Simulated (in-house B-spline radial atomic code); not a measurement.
# Rb²⁷⁺: excited configurations

Aim: the energies of several excited configurations of Rb²⁷⁺ above a reference configuration, each from its own self-consistent run.

Program: in-house B-spline radial atomic code version 1. Level of theory: Dirac-Hartree-Fock, average of configuration, Fermi nucleus, basis-set limit. These are calculated values, not measurements, unless marked.

## (1) The system

- element: rubidium (Z = 37)
- charge: +27
- electrons: 10
- configuration: [He] 2s2 2p6
- Hamiltonian: Dirac-Coulomb
- nucleus: Fermi, rms radius 4.204 fm

The outer shells:

[He] 2s2 2p6
```
[He] core
2s [↑↓]
2p [↑↓][↑↓][↑↓]
```

The run's settings:

```ini
Z = 37
electrons = 10.0
configuration = [He] 2s2 2p6
hamiltonian = dirac
method = hf
spin_polarised = False
nucleus = fermi
rms_radius = 4.2036
mass_number = 85
atomic_mass = 84.91178973604
speed_of_light = 137.035999084
```

From the earlier run of the reference: total energy -2467.943439 hartree. Levels, eight at most:

| orbital | occupation | energy (eV) | <r> (bohr) |
| --- | --- | --- | --- |
| 1s1/2 | 2 | -16659.9 | 0.04024 |
| 2s1/2 | 2 | -3386.35 | 0.1736 |
| 2p1/2 | 2 | -3198.30 | 0.1489 |
| 2p3/2 | 4 | -3134.50 | 0.1526 |

## (2) Run with [He] 2s2 2p5 6f1

Settings: those of step 1 with these lines changed.

```diff
@@ -2,3 +2,3 @@
 electrons = 10.0
-configuration = [He] 2s2 2p6
+configuration = [He] 2s2 2p5 6f1
 hamiltonian = dirac
```

Main fields of the result record, rounded:

```text
status: converged
iterations: 7
energy [hartree]: {"total": -2363.00794764, "kinetic": 2441.66951068, "nuclear": -5057.91145124, "coulomb": 305.610159235, "exact_exchange": -52.37616631}
breit [hartree]: {"gaunt": 1.384493, "retardation": -0.1129313, "frequency_dependence": -0.006462575}
qed [hartree]: {"self_energy": 1.144761, "uehling": -0.1206711, "wichmann_kroll": 0.001437566}
recoil [hartree]: 0.01239348
total_with_corrections [hartree]: -2360.70492681
orbitals [hartree, bohr; first row names the columns]:
  - ["name", "occ", "eps", "<r>"]
  - ["1s1/2", 2.0, -618.89614, 0.040205]
  - ["2s1/2", 2.0, -128.51283, 0.17206]
  - ["2p1/2", 1.6667, -122.4053, 0.147]
  - ["2p3/2", 3.3333, -120.00749, 0.15068]
  - ["6f5/2", 0.42857, -10.925936, 1.7065]
  - ["6f7/2", 0.57143, -10.919453, 1.7077]
sum_r [bohr^k]: {"-1": 136.701, "1": 2.87896, "2": 3.51306}
energy_minus_base [hartree]: 104.935491
energy_minus_base_with_corrections [hartree]: 104.833222
```

It took 0.71 s on 1 thread, shared host.

energy_minus_base is the energy less that of the reference run.

## (3) Configuration [He] 2s2 2p5 3s1

Settings: those of step 2 with these lines changed.

```diff
@@ -2,3 +2,3 @@
 electrons = 10.0
-configuration = [He] 2s2 2p5 6f1
+configuration = [He] 2s2 2p5 3s1
 hamiltonian = dirac
```

Result record:

```text
status: converged
iterations: 7
energy [hartree]: {"total": -2402.35092658, "kinetic": 2482.73774741, "nuclear": -5156.17614468, "coulomb": 324.041780319, "exact_exchange": -52.9543096297}
breit [hartree]: {"gaunt": 1.405287, "retardation": -0.115399, "frequency_dependence": -0.00637332}
qed [hartree]: {"self_energy": 1.159585, "uehling": -0.1220954, "wichmann_kroll": 0.001454433}
recoil [hartree]: 0.01262533
total_with_corrections [hartree]: -2400.0158424
orbitals [hartree, bohr; first row names the columns]:
  - ["name", "occ", "eps", "<r>"]
  - ["1s1/2", 2.0, -616.63528, 0.040209]
  - ["2s1/2", 2.0, -126.69749, 0.17224]
  - ["2p1/2", 1.6667, -120.45835, 0.14726]
  - ["2p3/2", 3.3333, -118.06994, 0.15095]
  - ["3s1/2", 1.0, -50.267527, 0.42]
sum_r [bohr^k]: {"-1": 139.3568, "1": 1.593493, "2": 0.4103939}
energy_minus_base [hartree]: 65.592512
energy_minus_base_with_corrections [hartree]: 65.5223069
```

It took 0.38 s on 1 thread, shared host.

## (4) Run with [He] 2s2 2p5 4d1

Settings: those of step 3 with these lines changed.

```diff
@@ -2,3 +2,3 @@
 electrons = 10.0
-configuration = [He] 2s2 2p5 3s1
+configuration = [He] 2s2 2p5 4d1
 hamiltonian = dirac
```

Result record:

```text
status: converged
iterations: 7
energy [hartree]: {"total": -2377.1932151, "kinetic": 2455.92787783, "nuclear": -5094.9769502, "coulomb": 314.408167438, "exact_exchange": -52.5523101731}
breit [hartree]: {"gaunt": 1.388358, "retardation": -0.1139425, "frequency_dependence": -0.006455888}
qed [hartree]: {"self_energy": 1.144636, "uehling": -0.1206556, "wichmann_kroll": 0.001437381}
recoil [hartree]: 0.01243261
total_with_corrections [hartree]: -2374.88740532
orbitals [hartree, bohr; first row names the columns]:
  - ["name", "occ", "eps", "<r>"]
  - ["1s1/2", 2.0, -617.8885, 0.040205]
  - ["2s1/2", 2.0, -127.58049, 0.17216]
  - ["2p1/2", 1.6667, -121.4549, 0.1471]
  - ["2p3/2", 3.3333, -119.05997, 0.15079]
  - ["4d3/2", 0.4, -25.140621, 0.72696]
  - ["4d5/2", 0.6, -25.086196, 0.72895]
sum_r [bohr^k]: {"-1": 137.7028, "1": 1.90069, "2": 0.8170057}
energy_minus_base [hartree]: 90.7502235
energy_minus_base_with_corrections [hartree]: 90.6507439
```

Wall time 0.75 s (1 thread, shared host).

Radial density 4πr²n(r) and radial functions P(r) = rR(r):

| r (bohr) | 4πr²n | 2p3/2 | 4d5/2 |
| --- | --- | --- | --- |
| 0.00273 | 3.219 | 0.0107 | 0.0000 |
| 0.00391 | 5.892 | 0.0214 | 0.0001 |
| 0.00561 | 10.41 | 0.0425 | 0.0002 |
| 0.00804 | 17.41 | 0.0828 | 0.0006 |
| 0.0115 | 26.87 | 0.1581 | 0.0016 |
| 0.0165 | 37.33 | 0.2953 | 0.0045 |
| 0.0237 | 44.56 | 0.5316 | 0.0121 |
| 0.0339 | 43.82 | 0.9010 | 0.0312 |
| 0.0486 | 36.43 | 1.4202 | 0.0771 |
| 0.0697 | 33.34 | 2.0126 | 0.1773 |
| 0.0999 | 40.96 | 2.4544 | 0.3668 |
| 0.143 | 43.11 | 2.4292 | 0.6494 |
| 0.205 | 25.65 | 1.7935 | 0.9025 |
| 0.294 | 6.588 | 0.8729 | 0.7714 |
| 0.422 | 0.4251 | 0.2331 | -0.0835 |
| 0.605 | 1.349 | 0.0265 | -1.1564 |
| 0.866 | 1.492 | 0.0008 | -1.2226 |
| 1.24 | 0.2035 | 0.0000 | -0.4526 |
| 1.78 | 0.002211 | 0.0000 | -0.0473 |
| 2.55 | 8.159e-07 | 0.0000 | -0.0009 |

On the record's full grid the radial density has clear maxima near r = 0.028, 0.12, 0.72 bohr.

X-ray form factor of the spherical density:

| sinθ/λ (1/Å) | f (electrons) |
| --- | --- |
| 0 | 10.000 |
| 0.1 | 9.941 |
| 0.2 | 9.773 |
| 0.3 | 9.523 |
| 0.4 | 9.226 |
| 0.6 | 8.619 |
| 0.8 | 8.095 |
| 1 | 7.634 |
| 1.4 | 6.637 |
| 1.8 | 5.503 |
| 2.5 | 3.765 |
| 4 | 1.862 |
| 6 | 1.196 |

## (5) [He] 2s2 2p5 3p1

Settings: those of step 4 with these lines changed.

```diff
@@ -2,3 +2,3 @@
 electrons = 10.0
-configuration = [He] 2s2 2p5 4d1
+configuration = [He] 2s2 2p5 3p1
 hamiltonian = dirac
```

Result record:

```text
status: converged
iterations: 7
energy [hartree]: {"total": -2399.91502081, "kinetic": 2479.29998547, "nuclear": -5151.51111311, "coulomb": 325.147032837, "exact_exchange": -52.8509260089}
breit [hartree]: {"gaunt": 1.413143, "retardation": -0.1183873, "frequency_dependence": -0.006746712}
qed [hartree]: {"self_energy": 1.144774, "uehling": -0.1206066, "wichmann_kroll": 0.001436842}
recoil [hartree]: 0.01245192
total_with_corrections [hartree]: -2397.58895542
orbitals [hartree, bohr; first row names the columns]:
  - ["name", "occ", "eps", "<r>"]
  - ["1s1/2", 2.0, -616.44986, 0.040214]
  - ["2s1/2", 2.0, -126.52364, 0.1724]
  - ["2p1/2", 1.6667, -120.35908, 0.14726]
  - ["2p3/2", 3.3333, -117.97229, 0.15095]
  - ["3p1/2", 0.33333, -48.219994, 0.40245]
  - ["3p3/2", 0.66667, -47.638741, 0.40792]
sum_r [bohr^k]: {"-1": 139.2307, "1": 1.579936, "2": 0.4000242}
energy_minus_base [hartree]: 68.0284178
energy_minus_base_with_corrections [hartree]: 67.9491938
```

Wall time 0.41 s (1 thread, shared host).

## (6) Run with [He] 2s1 2p6 3d1

Settings: those of step 5 with these lines changed.

```diff
@@ -2,3 +2,3 @@
 electrons = 10.0
-configuration = [He] 2s2 2p5 3p1
+configuration = [He] 2s1 2p6 3d1
 hamiltonian = dirac
```

Result record:

```text
status: converged
iterations: 7
energy [hartree]: {"total": -2388.48009549, "kinetic": 2463.28903543, "nuclear": -5131.1184125, "coulomb": 331.807552692, "exact_exchange": -52.4582711038}
breit [hartree]: {"gaunt": 1.433102, "retardation": -0.1277387, "frequency_dependence": -0.008035973}
qed [hartree]: {"self_energy": 1.085773, "uehling": -0.1146306, "wichmann_kroll": 0.001366117}
recoil [hartree]: 0.01177742
total_with_corrections [hartree]: -2386.1984825
orbitals [hartree, bohr; first row names the columns]:
  - ["name", "occ", "eps", "<r>"]
  - ["1s1/2", 2.0, -615.57924, 0.040243]
  - ["2s1/2", 1.0, -126.50503, 0.17244]
  - ["2p1/2", 2.0, -119.35338, 0.14769]
  - ["2p3/2", 4.0, -116.96331, 0.15143]
  - ["3d3/2", 0.4, -44.980846, 0.35701]
  - ["3d5/2", 0.6, -44.858273, 0.35858]
sum_r [bohr^k]: {"-1": 138.6796, "1": 1.511998, "2": 0.3510807}
energy_minus_base [hartree]: 79.4633431
energy_minus_base_with_corrections [hartree]: 79.3396668
```

It took 0.54 s on 1 thread, shared host.

## (7) Energies above the reference

| net move | configuration | energy above the reference (eV) | with Breit, QED, recoil (eV) | largest <r> (bohr) |
| --- | --- | --- | --- | --- |
| 2p → 3s | [He] 2s2 2p5 3s1 | 1784.86 | 1782.95 | 0.420 |
| 2p → 3p | [He] 2s2 2p5 3p1 | 1851.15 | 1848.99 | 0.408 |
| 2s → 3d | [He] 2s1 2p6 3d1 | 2162.31 | 2158.94 | 0.359 |
| 2p → 4d | [He] 2s2 2p5 4d1 | 2469.44 | 2466.73 | 0.729 |
| 2p → 6f | [He] 2s2 2p5 6f1 | 2855.44 | 2852.66 | 1.71 |

Quantum defects of the promoted electron, δ = n − ζ/√(−2ε) with ζ = 28 and ε its orbital energy in hartree:

| promotion | δ |
| --- | --- |
| 2p → 3s | 0.207 |
| 2p → 3p | 0.137 |
| 2s → 3d | 0.045 |
| 2p → 4d | 0.049 |
| 2p → 6f | 0.009 |

The lowest of them is 2p → 3s at 1784.86 eV and the highest 2p → 6f at 2855.44 eV. Two partly filled shells share a symmetry and can mix in the average, which may lower the energy, for: 2p → 3p. These are averages over configurations, without correlation, not spectroscopic levels.
